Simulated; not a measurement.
**LaP: a trial structure relaxed**

The task: take a trial cell of LaP to zero force and stress.

Program: an electronic-structure code. Level of theory: DFT PBE, scalar-relativistic, plane waves, PAW. These are calculated values, not measurements.

## 1. The system as given

Symmetry: P6/mmm, No. 191, hexagonal system. Conventional cell: a = 3.636 Å, b = 3.636 Å, c = 3.124 Å, α = 90.00°, β = 90.00°, γ = 120.00°. La (site symmetry 6/mmm) has 2 P at 1.56 Å as nearest neighbours. Around P (site symmetry 6/mmm) lie 2 La at 1.56 Å.

Structure file:

```
CELL_PARAMETERS angstrom
3.63620 0.00000 0.00000
-1.81810 3.14904 0.00000
0.00000 0.00000 3.12445
ATOMIC_POSITIONS crystal
La 0.00000 0.00000 0.00000
P 0.00000 0.00000 0.50000
```

A structure generator made this guess: random cell by space group and Wyckoff sites (P6/mmm, No. 191). Lengths come from tabulated atomic sizes and are only a guess.

## 2. Probe: one point on a coarse mesh

The input, input.yaml:

```yaml
crystal:
  lattice:
    - [3.63620214, 0.0, 0.0]
    - [-1.81810107, 3.14904343, 0.0]
    - [0.0, 0.0, 3.12444763]
  atoms:
    - { symbol: La, position: [0.0, 0.0, 0.0] }
    - { symbol: P, position: [0.0, 0.0, 0.5] }
basis:
  ecutwfc: 420
kpoints:
  mp_grid: { grid: [6, 6, 6] }
hamiltonian:
  xc: pbe
scf:
  occupations: { method: gaussian, width: 0.1 }
  lower_state_search: "off"
output:
  forces: true
  stress: true
  eigenvalues: true
```

The run is started by

```bash
$ dft run input.yaml --threads 1 --pin off --max-ram 2048MiB --backend cpu --events-out ev --progress --plain --runs-dir out
```

Output (excerpt; [...] marks lines left out):

```text
[...]
SCF converged after 9 iterations
Free energy (F): -6964.956754 eV
[...]
E sigma→0 (E₀):  -6964.954252 eV
Entropy (-TS):   -0.005004 eV (-2.502 meV/atom)
Fermi energy:    14.795242 eV
[...]
--- Forces (eV/Å), atoms counted from 1 ---
  atom   1  La    -0.00000000    -0.00000000     0.00000000
  atom   2  P     -0.00000000    -0.00000000     0.00000000
[...]
--- Stress (GPa, compression-positive) ---
       -4.108201       0.000000      -0.000000
        0.000000      -4.108201      -0.000000
       -0.000000      -0.000000    1070.445531
  P = ⅓ Tr σ = 354.0764 GPa (3540.764 kbar)
--- Band table (eV; the first three rows and the last of 28) ---
  k-point 0: bands = ["-19.7804", "-6.5058", "-1.8018", "-1.8018", "7.9508", "11.3117", "14.3473", "14.3473", "15.5133", "15.5133", "15.8715", "15.8715"]
[...]
```

Run time: 1.5 s. Hardware: 1 thread of AMD EPYC 7R43 (Zen 3), shared host; peak memory 0.35 GiB.

The probe gives pressure 354.1 GPa, largest force 0.00 eV/Å, gap on this mesh none (metal). A cheap, loose relaxation comes first.

## 3. Coarse relaxation

input.yaml, as its differences from that of step 2:

```diff
@@ -21 +21,6 @@
   eigenvalues: true
+relax:
+  adjacent_minimum: "off"
+  f_tol: 0.04
+  max_steps: 70
+  cell: { stress_tol: 0.4 }
```

The run is started by

```bash
$ dft run input.yaml --threads 1 --pin off --max-ram 2048MiB --backend cpu --events-out ev --progress --plain --runs-dir out
```

Output:

```text
Warning: RAYON_NUM_THREADS=1 ignored (pool sized by the plan → 1); use --threads N
Engine: dft, x86_64-unknown-linux-gnu
Pseudopotentials: kind: paw
Pseudopotential: La, paw, valence charge 11, recommended cutoff 420 eV (normal), La.paw
Pseudopotential: P, paw, valence charge 5, recommended cutoff 420 eV (normal), P.paw
Functional definition: PBE
  parameter kappa = 0.804
  parameter beta = 0.06672455060314922
  exchange = pbe_x(kappa = kappa, mu = beta*pi^2/3)
  correlation = pbe_c(beta = beta)
Crystal: 2 atoms, lattice volume = 35.777 Å³
Basis set: ecut = 420 eV, 659 PW (Γ), exchange–correlation on 50×50×48 points (8 copies of the dense FFT grid, shifted against one another)
Bands: 12, of which v1, the nominal top of the filled ones, is band 8 counted from 1 (7 counted from 0)
Symmetry: 24 space group operations
Space group: P6/mmm (ITA 191), of the structure as read, at distance tolerance 3.3e-5 Å
k-points: 28 of 216
Non-local potential: La, projectors of the file, l = 0: 3, l = 1: 2, l = 2: 2, l = 3: 3
Non-local potential: P, projectors of the file, l = 0: 2, l = 1: 2, l = 2: 2
PAW form: soft (Blöchl's): semilocal exchange-correlation on the pseudo side does not see the compensation charge
PAW one-centre angular grid: La, 590 points (default); XC on 64 Gauss nodes
PAW one-centre angular grid: P, 110 points (default); XC on 64 Gauss nodes
Initial density: superposition of atomic densities (neutral atoms: chi_scale 0, normalization atom), corrected by the library's trained network
Initial wavefunctions: pseudopotential atomic-orbital guess
Functional: x = pbe(κ = 0.804, μ = 0.2195149727645171), c = pbe(β = 0.06672455060314922)
SCF iter   1: F=—  HF=-6967.422461 eV  |F-HF|=—  |Δ(HF+E_count)|=         —  Δρ=1.47e-1  dr2=8.47e0  ethr=1.77e-3  ⟨swp⟩=6.8  Hψ=2603  notcnv=0
preconditioner: auto → none  [metal: Δε(μ)=0.046 eV  Ē_g=9.185 eV  σ=0.100 eV  W_gap=0.26  n_scr=8 (ndim 8)  ℏωp=21.5 eV  f_vac=0.000  D(μ)=3.33/eV (n_scr^D=46)  sad-step TF]
SCF iter   2: F=—  HF=-6965.955906 eV  |F-HF|=—  |Δ(HF+E_count)|=    1.47e0  Δρ=9.52e-2  dr2=4.12e0  ethr=1.77e-3  ⟨swp⟩=3.2  Hψ=1046  notcnv=0  defer=1
SCF iter   3: F=—  HF=-6965.108697 eV  |F-HF|=—  |Δ(HF+E_count)|=   8.47e-1  Δρ=3.16e-2  dr2=3.43e-1  ethr=1.77e-3  ⟨swp⟩=3.7  Hψ=924  notcnv=0  defer=1
SCF iter   4: F=—  HF=-6964.983099 eV  |F-HF|=—  |Δ(HF+E_count)|=   1.26e-1  Δρ=1.64e-2  dr2=8.31e-2  ethr=1.77e-3  ⟨swp⟩=3.9  Hψ=896  notcnv=0  defer=2
SCF iter   5: F=—  HF=-6964.960703 eV  |F-HF|=—  |Δ(HF+E_count)|=   2.24e-2  Δρ=6.32e-3  dr2=1.17e-2  ethr=5.19e-4  ⟨swp⟩=3.6  Hψ=719  notcnv=0  defer=2
SCF iter   6: F=—  HF=-6964.956922 eV  |F-HF|=—  |Δ(HF+E_count)|=   3.78e-3  Δρ=8.28e-4  dr2=3.38e-4  ethr=7.34e-5  ⟨swp⟩=3.2  Hψ=717  notcnv=0  defer=3
SCF iter   7: F=—  HF=-6964.956787 eV  |F-HF|=—  |Δ(HF+E_count)|=   1.35e-4  Δρ=7.01e-5  dr2=9.65e-7  ethr=2.11e-6  ⟨swp⟩=2.6  Hψ=605  notcnv=0  defer=3
SCF iter   8: F=—  HF=-6964.956754 eV  |F-HF|=—  |Δ(HF+E_count)|=   3.24e-5  Δρ=1.82e-5  dr2=5.96e-8  ethr=6.25e-10  ⟨swp⟩=11.0  Hψ=2698  notcnv=0
SCF iter   9: F=-6964.956754 eV  HF=-6964.956754 eV  |F-HF|=1.13e-9  |Δ(HF+E_count)|=   1.47e-8  Δρ=2.48e-6  dr2=1.43e-9  ethr=3.72e-10  ⟨swp⟩=3.5  Hψ=1485  notcnv=0
SCF 1 converged in 9 iterations: F = -6964.956754 eV  dr2 = 1.43e-9
relax step   1: F+E_penalty+E_count = -6964.95675431 eV  Δ(F+E_penalty+E_count) = +0.000e0 eV  max|allowed force component| = 1.048e-31 eV/Å  Δτ_max = 0.0000 Å  P = +354.076 GPa  Ω = 35.777 Å³  (9 SCF iters, dr2 threshold 1.00e-7 eV, accepted)
Crystal: 2 atoms, lattice volume = 37.505 Å³
Basis set: ecut = 420 eV, 719 PW (Γ), exchange–correlation on 50×50×48 points (8 copies of the dense FFT grid, shifted against one another)
Initial density: handed on by an earlier stage of this run
Initial wavefunctions: those handed on with the density
iter 1 solved again at ethr=2.88e-3 eV; its pass at ethr=3.10e-3 eV (dr2=4.60e-1 eV) is discarded
SCF iter   1: F=—  HF=-6975.251930 eV  |F-HF|=—  |Δ(HF+E_count)|=         —  Δρ=3.35e-2  dr2=4.61e-1  ethr=2.88e-3  ⟨swp⟩=1.0  Hψ=3481  notcnv=0
preconditioner: auto → none  [insulator: Δε(μ)=0.135 eV  Ē_g=10.615 eV  σ=0.100 eV  W_gap=0.50  n_scr=8 (ndim 8)  ℏωp=21.9 eV  f_vac=0.000  D(μ)=1.02/eV (n_scr^D=8)  ε∞_Penn≈5.2]
SCF iter   2: F=—  HF=-6975.091586 eV  |F-HF|=—  |Δ(HF+E_count)|=   1.60e-1  Δρ=6.43e-3  dr2=1.50e-2  ethr=2.88e-3  ⟨swp⟩=3.9  Hψ=817  notcnv=0
SCF iter   3: F=—  HF=-6975.089728 eV  |F-HF|=—  |Δ(HF+E_count)|=   1.86e-3  Δρ=3.27e-3  dr2=1.61e-3  ethr=9.40e-5  ⟨swp⟩=2.6  Hψ=796  notcnv=0  defer=1
SCF iter   4: F=—  HF=-6975.090775 eV  |F-HF|=—  |Δ(HF+E_count)|=   1.05e-3  Δρ=5.53e-4  dr2=1.44e-4  ethr=1.00e-5  ⟨swp⟩=2.6  Hψ=675  notcnv=0  defer=1
SCF iter   5: F=—  HF=-6975.090706 eV  |F-HF|=—  |Δ(HF+E_count)|=   6.92e-5  Δρ=8.33e-5  dr2=1.02e-6  ethr=8.98e-7  ⟨swp⟩=2.3  Hψ=558  notcnv=0  defer=1
SCF iter   6: F=-6975.090705 eV  HF=-6975.090705 eV  |F-HF|=3.14e-8  |Δ(HF+E_count)|=   5.62e-7  Δρ=1.83e-5  dr2=5.96e-8  ethr=1.25e-9  ⟨swp⟩=9.7  Hψ=2452  notcnv=0
SCF 2 converged in 6 iterations: F = -6975.090705 eV  dr2 = 5.96e-8
relax step   2: F+E_penalty+E_count = -6975.09070544 eV  Δ(F+E_penalty+E_count) = -1.013e1 eV  max|allowed force component| = 4.109e-33 eV/Å  Δτ_max = 0.0000 Å  P = +266.117 GPa  Ω = 37.505 Å³  energy of the carried Pulay correction = -1.683e-3 eV  (6 SCF iters, dr2 threshold 2.00e-7 eV, accepted)
Crystal: 2 atoms, lattice volume = 39.256 Å³
Basis set: ecut = 420 eV, 743 PW (Γ), exchange–correlation on 50×50×48 points (8 copies of the dense FFT grid, shifted against one another)
iter 1 solved again at ethr=1.79e-3 eV; its pass at ethr=3.10e-3 eV (dr2=2.87e-1 eV) is discarded
SCF iter   1: F=—  HF=-6982.811265 eV  |F-HF|=—  |Δ(HF+E_count)|=         —  Δρ=2.45e-2  dr2=2.88e-1  ethr=1.79e-3  ⟨swp⟩=1.0  Hψ=3495  notcnv=0
preconditioner: auto → none  [insulator: Δε(μ)=0.147 eV  Ē_g=10.553 eV  σ=0.100 eV  W_gap=0.55  n_scr=8 (ndim 8)  ℏωp=21.4 eV  f_vac=0.000  D(μ)=1.07/eV (n_scr^D=8)  ε∞_Penn≈5.1]
SCF iter   2: F=—  HF=-6982.713960 eV  |F-HF|=—  |Δ(HF+E_count)|=   9.73e-2  Δρ=5.63e-3  dr2=1.28e-2  ethr=1.79e-3  ⟨swp⟩=3.8  Hψ=761  notcnv=0
SCF iter   3: F=—  HF=-6982.712043 eV  |F-HF|=—  |Δ(HF+E_count)|=   1.92e-3  Δρ=3.00e-3  dr2=1.11e-3  ethr=8.00e-5  ⟨swp⟩=2.2  Hψ=751  notcnv=0  defer=2
SCF iter   4: F=—  HF=-6982.712731 eV  |F-HF|=—  |Δ(HF+E_count)|=   6.88e-4  Δρ=5.03e-4  dr2=5.02e-5  ethr=6.91e-6  ⟨swp⟩=2.8  Hψ=645  notcnv=0  defer=2
SCF iter   5: F=—  HF=-6982.712724 eV  |F-HF|=—  |Δ(HF+E_count)|=   7.01e-6  Δρ=7.34e-5  dr2=2.40e-6  ethr=3.14e-7  ⟨swp⟩=2.8  Hψ=586  notcnv=0  defer=2
SCF iter   6: F=—  HF=-6982.712725 eV  |F-HF|=—  |Δ(HF+E_count)|=   5.46e-7  Δρ=5.38e-5  dr2=1.83e-6  ethr=1.25e-9  ⟨swp⟩=9.8  Hψ=2432  notcnv=0
SCF iter   7: F=-6982.712724 eV  HF=-6982.712724 eV  |F-HF|=9.32e-9  |Δ(HF+E_count)|=   6.06e-7  Δρ=7.15e-6  dr2=1.84e-8  ethr=1.25e-9  ⟨swp⟩=5.7  Hψ=2062  notcnv=0
SCF 3 converged in 7 iterations: F = -6982.712724 eV  dr2 = 1.84e-8
relax step   3: F+E_penalty+E_count = -6982.71272410 eV  Δ(F+E_penalty+E_count) = -7.622e0 eV  max|allowed force component| = 8.988e-33 eV/Å  Δτ_max = 0.0000 Å  P = +201.092 GPa  Ω = 39.256 Å³  energy of the carried Pulay correction = -3.333e-3 eV  (7 SCF iters, dr2 threshold 2.00e-7 eV, accepted)
[... from here on, the SCF cycles and remarks between the steps are left out ...]
relax step   4: F+E_penalty+E_count = -6988.49405778 eV  Δ(F+E_penalty+E_count) = -5.781e0 eV  max|allowed force component| = 5.136e-33 eV/Å  Δτ_max = 0.0000 Å  P = +154.475 GPa  Ω = 41.056 Å³  energy of the carried Pulay correction = -4.971e-3 eV  (7 SCF iters, dr2 threshold 2.00e-7 eV, accepted)
relax step   5: F+E_penalty+E_count = -6992.77153399 eV  Δ(F+E_penalty+E_count) = -4.277e0 eV  max|allowed force component| = 1.862e-32 eV/Å  Δτ_max = 0.0000 Å  P = +114.836 GPa  Ω = 42.918 Å³  energy of the carried Pulay correction = -6.597e-3 eV  (6 SCF iters, dr2 threshold 2.00e-7 eV, accepted)
relax step   6: F+E_penalty+E_count = -6995.92064645 eV  Δ(F+E_penalty+E_count) = -3.149e0 eV  max|allowed force component| = 1.027e-32 eV/Å  Δτ_max = 0.0000 Å  P = +84.612 GPa  Ω = 44.830 Å³  energy of the carried Pulay correction = -8.211e-3 eV  (6 SCF iters, dr2 threshold 2.00e-7 eV, accepted)
relax step   7: F+E_penalty+E_count = -6998.22022098 eV  Δ(F+E_penalty+E_count) = -2.300e0 eV  max|allowed force component| = 1.952e-32 eV/Å  Δτ_max = 0.0000 Å  P = +62.856 GPa  Ω = 46.845 Å³  energy of the carried Pulay correction = -9.839e-3 eV  (7 SCF iters, dr2 threshold 2.00e-7 eV, accepted)
relax step   8: F+E_penalty+E_count = -7000.08229852 eV  Δ(F+E_penalty+E_count) = -1.862e0 eV  max|allowed force component| = 1.233e-32 eV/Å  Δτ_max = 0.0000 Å  P = +43.269 GPa  Ω = 52.856 Å³  energy of the carried Pulay correction = -1.344e-2 eV  (6 SCF iters, dr2 threshold 2.00e-7 eV, accepted)
relax step   9: F+E_penalty+E_count = -7001.46909047 eV  Δ(F+E_penalty+E_count) = -1.387e0 eV  max|allowed force component| = 1.412e-33 eV/Å  Δτ_max = 0.0000 Å  P = +29.975 GPa  Ω = 59.164 Å³  energy of the carried Pulay correction = -1.677e-2 eV  (6 SCF iters, dr2 threshold 2.00e-7 eV, accepted)
relax step  10: F+E_penalty+E_count = -7002.40725652 eV  Δ(F+E_penalty+E_count) = -9.382e-1 eV  max|allowed force component| = 1.438e-32 eV/Å  Δτ_max = 0.0000 Å  P = +19.334 GPa  Ω = 62.125 Å³  energy of the carried Pulay correction = -1.850e-2 eV  (6 SCF iters, dr2 threshold 2.00e-7 eV, accepted)
relax step  11: F+E_penalty+E_count = -7002.96185692 eV  Δ(F+E_penalty+E_count) = -5.546e-1 eV  max|allowed force component| = 1.258e-32 eV/Å  Δτ_max = 0.0000 Å  P = +11.087 GPa  Ω = 64.631 Å³  energy of the carried Pulay correction = -1.999e-2 eV  (7 SCF iters, dr2 threshold 2.00e-7 eV, accepted)
relax step  12: F+E_penalty+E_count = -7003.25150753 eV  Δ(F+E_penalty+E_count) = -2.897e-1 eV  max|allowed force component| = 6.163e-33 eV/Å  Δτ_max = 0.0000 Å  P = +4.808 GPa  Ω = 67.464 Å³  energy of the carried Pulay correction = -2.157e-2 eV  (7 SCF iters, dr2 threshold 2.00e-7 eV, accepted)
relax step  13: F+E_penalty+E_count = -7003.37648688 eV  Δ(F+E_penalty+E_count) = -1.250e-1 eV  max|allowed force component| = 1.156e-32 eV/Å  Δτ_max = 0.0000 Å  P = +1.825 GPa  Ω = 70.723 Å³  energy of the carried Pulay correction = -2.325e-2 eV  (7 SCF iters, dr2 threshold 2.00e-7 eV, accepted)
relax step  14: F+E_penalty+E_count = -7003.45536810 eV  Δ(F+E_penalty+E_count) = -7.888e-2 eV  max|allowed force component| = 3.595e-33 eV/Å  Δτ_max = 0.0000 Å  P = +0.220 GPa  Ω = 70.289 Å³  energy of the carried Pulay correction = -2.370e-2 eV  (8 SCF iters, dr2 threshold 2.00e-7 eV, accepted)
relax step  15: F+E_penalty+E_count = -7003.51952975 eV  Δ(F+E_penalty+E_count) = -6.416e-2 eV  max|allowed force component| = 4.751e-33 eV/Å  Δτ_max = 0.0000 Å  P = -1.822 GPa  Ω = 66.703 Å³  energy of the carried Pulay correction = -2.304e-2 eV  (9 SCF iters, dr2 threshold 2.00e-7 eV, accepted)
relax step  16: F+E_penalty+E_count = -7003.59542961 eV  Δ(F+E_penalty+E_count) = -7.590e-2 eV  max|allowed force component| = 1.027e-32 eV/Å  Δτ_max = 0.0000 Å  P = -0.863 GPa  Ω = 61.251 Å³  energy of the carried Pulay correction = -2.115e-2 eV  (9 SCF iters, dr2 threshold 2.00e-7 eV, accepted)
relax step  17: F+E_penalty+E_count = -7003.65702304 eV  Δ(F+E_penalty+E_count) = -6.159e-2 eV  max|allowed force component| = 5.136e-33 eV/Å  Δτ_max = 0.0000 Å  P = -0.807 GPa  Ω = 56.265 Å³  energy of the carried Pulay correction = -1.932e-2 eV  (7 SCF iters, dr2 threshold 2.00e-7 eV, accepted)
relax step  18: F+E_penalty+E_count = -7003.65803241 eV  Δ(F+E_penalty+E_count) = -1.009e-3 eV  max|allowed force component| = 4.532e-32 eV/Å  Δτ_max = 0.0000 Å  P = +0.732 GPa  Ω = 55.084 Å³  energy of the carried Pulay correction = -1.861e-2 eV  (6 SCF iters, dr2 threshold 2.00e-7 eV, accepted)
relax step  19: F+E_penalty+E_count = -7003.65925726 eV  Δ(F+E_penalty+E_count) = -1.225e-3 eV  max|allowed force component| = 1.027e-31 eV/Å  Δτ_max = 0.0000 Å  P = -0.005 GPa  Ω = 55.426 Å³  energy of the carried Pulay correction = -1.886e-2 eV  (6 SCF iters, dr2 threshold 2.00e-7 eV, accepted)
relax step  20: F+E_penalty+E_count = -7004.66774135 eV  Δ(F+E_penalty+E_count) = -1.008e0 eV  max|allowed force component| = 3.261e-32 eV/Å  Δτ_max = 0.0000 Å  P = +7.201 GPa  Ω = 55.426 Å³  stress off target by 1.88e1 GPa  SCF on the basis re-selected at this cell (its energy is not comparable with the rows above)  (7 SCF iters)
relax step  21: F+E_penalty+E_count = -7004.81331608 eV  Δ(F+E_penalty+E_count) = -1.456e-1 eV  max|allowed force component| = 4.109e-33 eV/Å  Δτ_max = 0.0000 Å  P = +3.551 GPa  Ω = 57.985 Å³  energy of the carried Pulay correction = -2.131e-4 eV  (6 SCF iters, dr2 threshold 2.00e-7 eV, accepted)
relax step  22: F+E_penalty+E_count = -7004.87477651 eV  Δ(F+E_penalty+E_count) = -6.146e-2 eV  max|allowed force component| = 1.027e-33 eV/Å  Δτ_max = 0.0000 Å  P = +0.876 GPa  Ω = 60.109 Å³  energy of the carried Pulay correction = -4.988e-4 eV  (6 SCF iters, dr2 threshold 2.00e-7 eV, accepted)
relax step  23: F+E_penalty+E_count = -7004.87993600 eV  Δ(F+E_penalty+E_count) = -5.159e-3 eV  max|allowed force component| = 2.157e-32 eV/Å  Δτ_max = 0.0000 Å  P = +0.089 GPa  Ω = 60.461 Å³  energy of the carried Pulay correction = -5.507e-4 eV  (5 SCF iters, dr2 threshold 2.00e-7 eV, accepted)
iter 1 solved again at ethr=2.28e-7 eV; its pass at ethr=3.10e-3 eV (dr2=3.64e-5 eV) is discarded
SCF iter   1: F=—  HF=-7004.880673 eV  |F-HF|=—  |Δ(HF+E_count)|=         —  Δρ=7.42e-5  dr2=4.04e-7  ethr=2.28e-7  ⟨swp⟩=3.7  Hψ=2951  notcnv=0
preconditioner: auto → Kerker (q_TF=auto, 2.186 Å⁻¹)  [metal: Δε(μ)=0.049 eV  Ē_g=10.278 eV  σ=0.100 eV  W_gap=0.26  n_scr=10 (ndim 8)  ℏωp=17.9 eV  f_vac=0.000  D(μ)=3.35/eV (n_scr^D=34)]
SCF iter   2: F=—  HF=-7004.880692 eV  |F-HF|=—  |Δ(HF+E_count)|=   1.87e-5  Δρ=4.00e-5  dr2=1.27e-7  ethr=2.53e-9  ⟨swp⟩=2.3  Hψ=539  notcnv=0
SCF iter   3: F=—  HF=-7004.880693 eV  |F-HF|=—  |Δ(HF+E_count)|=   7.83e-7  Δρ=3.34e-6  dr2=1.69e-8  ethr=7.96e-10  ⟨swp⟩=2.0  Hψ=509  notcnv=0
SCF iter   4: F=-7004.880693 eV  HF=-7004.880693 eV  |F-HF|=5.33e-10  |Δ(HF+E_count)|=  7.84e-10  Δρ=1.33e-6  dr2=8.01e-10  ethr=8.00e-12  ⟨swp⟩=4.9  Hψ=1755  notcnv=0
SCF 24 converged in 4 iterations: F = -7004.880693 eV  dr2 = 8.01e-10
relax step  24: F+E_penalty+E_count = -7004.88069284 eV  Δ(F+E_penalty+E_count) = -7.568e-4 eV  max|allowed force component| = 9.450e-32 eV/Å  Δτ_max = 0.0000 Å  P = +0.102 GPa  Ω = 60.461 Å³  stress off target by 2.09e-1 GPa  SCF on the basis re-selected at this cell (its energy is not comparable with the rows above)  (4 SCF iters)
basis re-selected at this cell: Δ(F+E_penalty+E_count) = -7.568e-4 eV, ΔP = +0.013 GPa vs the last step (what re-selecting the basis moved, of the pressure what is left beyond the Pulay correction that the steps carried, after the strain that the cell walked since its last selection, with what the two solves' SCF thresholds leave and, on support functions, any second-order correction that the steps lacked; it is no measure of the basis error at this ecutwfc). This SCF's stress stands 2.09e-1 GPa from its target on what of the cell is left free (relax.cell.stress_tol is 4.00e-1 GPa) and its largest allowed force component is 9.45e-32 eV/Å (relax.f_tol is 4.00e-2 eV/Å): within both
SCF converged after 4 iterations
Free energy (F): -7004.880693 eV
Harris-Foulkes:  -7004.880693 eV  (|F-HF|=5.33e-10)
Internal energy: -7004.863932 eV  (E = F + TS)
E sigma→0 (E₀):  -7004.872312 eV
Entropy (-TS):   -0.016761 eV (-8.380 meV/atom)
Fermi energy:    8.378377 eV
--- Per-component energies (eV) ---
  E_band       = -55.475913
  E_kinetic    = 260.402070
  E_local      = -473.922127  (includes V_loc(G=0)·N_el)
  E_nonlocal   = 129.227925
  E_hartree    = 152.673311
  E_xc         = -198.879829
  E_vxc        = -205.795580  (∫ρ·V_xc dr)
  E_paw        = -5985.584186  (= ΣΔE_a)
  E_vpaw       = -70.734771  (= ΣTr[D̂ρ^β])
  E_aug_tail   = 0.000003  (compensation charges beyond the density's cutoff)
  E_ewald      = -888.781099
  E_smearing   = -0.016761  (= −TS)
  E_closure    = 0.000000  (closes the sum)
  Σ components = -7004.880693   (vs F -7004.880693, Δ=0.00e0)
--- Forces (eV/Å), atoms counted from 1 ---
  atom   1  La     0.00000000     0.00000000     0.00000000
  atom   2  P      0.00000000    -0.00000000     0.00000000
  max |Σ_I F_I| component: 6.57e-32 eV/Å
--- Stress (GPa, compression-positive) ---
        0.048529       0.000000      -0.000000
        0.000000       0.048529      -0.000000
       -0.000000      -0.000000       0.208918
  P = ⅓ Tr σ = 0.1020 GPa (1.020 kbar)
--- Band table (eV; the first three rows and the last of 28) ---
  k-point 0: bands = ["-24.2966", "-8.1037", "-7.0425", "-7.0425", "-1.9311", "6.7655", "7.0391", "9.7884", "10.0911", "10.0911", "10.2347", "10.3671"]
  k-point 1: bands = ["-24.2964", "-8.1330", "-7.0423", "-7.0423", "-1.7756", "6.3258", "6.8649", "9.7890", "10.0793", "10.0793", "10.2054", "10.3731"]
  k-point 2: bands = ["-24.2960", "-8.1896", "-7.0419", "-7.0419", "-1.4361", "5.3331", "6.8691", "9.7900", "10.0513", "10.0513", "10.1615", "10.3857"]
  k-point 27: bands = ["-23.9582", "-8.4208", "-8.4208", "-7.7868", "0.3816", "5.8972", "5.8972", "6.4748", "9.9130", "9.9130", "10.1589", "10.4011"]
--- Relaxed structure (22 steps of the walk, 22 accepted, 2 SCFs on fresh bases) ---
  F+E_penalty+E_count = -7004.88069284 eV   max|allowed force component| = 9.450e-32 eV/Å   (the final SCF, on the basis selected at the relaxed cell)
  cell:  # Å, volume = 60.4614 Å³
    - [3.479502478692267, -1.303522202867843e-32, -8.49846442978759e-34]
    - [-1.7397512393461334, 3.0133375390784263, 6.705723013196741e-34]
    - [-7.302401244305407e-34, 2.4373042251426376e-34, 5.766510466172581]
  atoms:
    - { symbol: La, position: [-2.9098911218402675e-38, 2.733543493216575e-38, 0.0] }
    - { symbol: P, position: [2.909891121841878e-38, -2.733543493216247e-38, 0.5] }
```

Run time: 34 s. Hardware: 1 thread of AMD EPYC 7R43 (Zen 3), shared host; peak memory 0.39 GiB.

The steps of the relaxation:

| step | E - E(step 1) (eV/cell) | largest force component (eV/Å) | pressure (GPa) | volume (Å³) |
| --- | --- | --- | --- | --- |
| 1 | 0.0000 | 0.0000 | 354.08 | 35.78 |
| 2 | -10.1340 | 0.0000 | 266.12 | 37.51 |
| 3 | -17.7560 | 0.0000 | 201.09 | 39.26 |
| 4 | -23.5373 | 0.0000 | 154.47 | 41.06 |
| 5 | -27.8148 | 0.0000 | 114.84 | 42.92 |
| 6 | -30.9639 | 0.0000 | 84.61 | 44.83 |
| 7 | -33.2635 | 0.0000 | 62.86 | 46.85 |
| 8 | -35.1255 | 0.0000 | 43.27 | 52.86 |
| 9 | -36.5123 | 0.0000 | 29.98 | 59.16 |
| 10 | -37.4505 | 0.0000 | 19.33 | 62.12 |
| 11 | -38.0051 | 0.0000 | 11.09 | 64.63 |
| 12 | -38.2948 | 0.0000 | 4.81 | 67.46 |
| 13 | -38.4197 | 0.0000 | 1.83 | 70.72 |
| 14 | -38.4986 | 0.0000 | 0.22 | 70.29 |
| 15 | -38.5628 | 0.0000 | -1.82 | 66.70 |
| 16 | -38.6387 | 0.0000 | -0.86 | 61.25 |
| 17 | -38.7003 | 0.0000 | -0.81 | 56.26 |
| 18 | -38.7013 | 0.0000 | 0.73 | 55.08 |
| 19 | -38.7025 | 0.0000 | -0.01 | 55.43 |
| 20 | -39.7110 | 0.0000 | 7.20 | 55.43 |
| 21 | -39.8566 | 0.0000 | 3.55 | 57.99 |
| 22 | -39.9180 | 0.0000 | 0.88 | 60.11 |
| 23 | -39.9232 | 0.0000 | 0.09 | 60.46 |
| 24 | -39.9239 | 0.0000 | 0.10 | 60.46 |

Step 1 is the start. Steps 20, 24 each repeat the geometry before them on a plane-wave basis chosen anew, so the energy can jump there without any move.

|  | before | after | change |
| --- | --- | --- | --- |
| a (Å) | 3.636 | 3.480 | -4.3 % |
| b (Å) | 3.636 | 3.480 | -4.3 % |
| c (Å) | 3.124 | 5.767 | +84.6 % |
| volume (Å³/atom) | 17.89 | 30.23 | +69.0 % |
| shortest distance (Å) | 1.562 | 2.883 | +84.6 % |
| space group (0.01 Å) | P6/mmm | P6/mmm | same |

Forces and stress were held to the start's 24 operations: a distortion of lower symmetry was not tested.

(Part 1 of 2 ends here.)
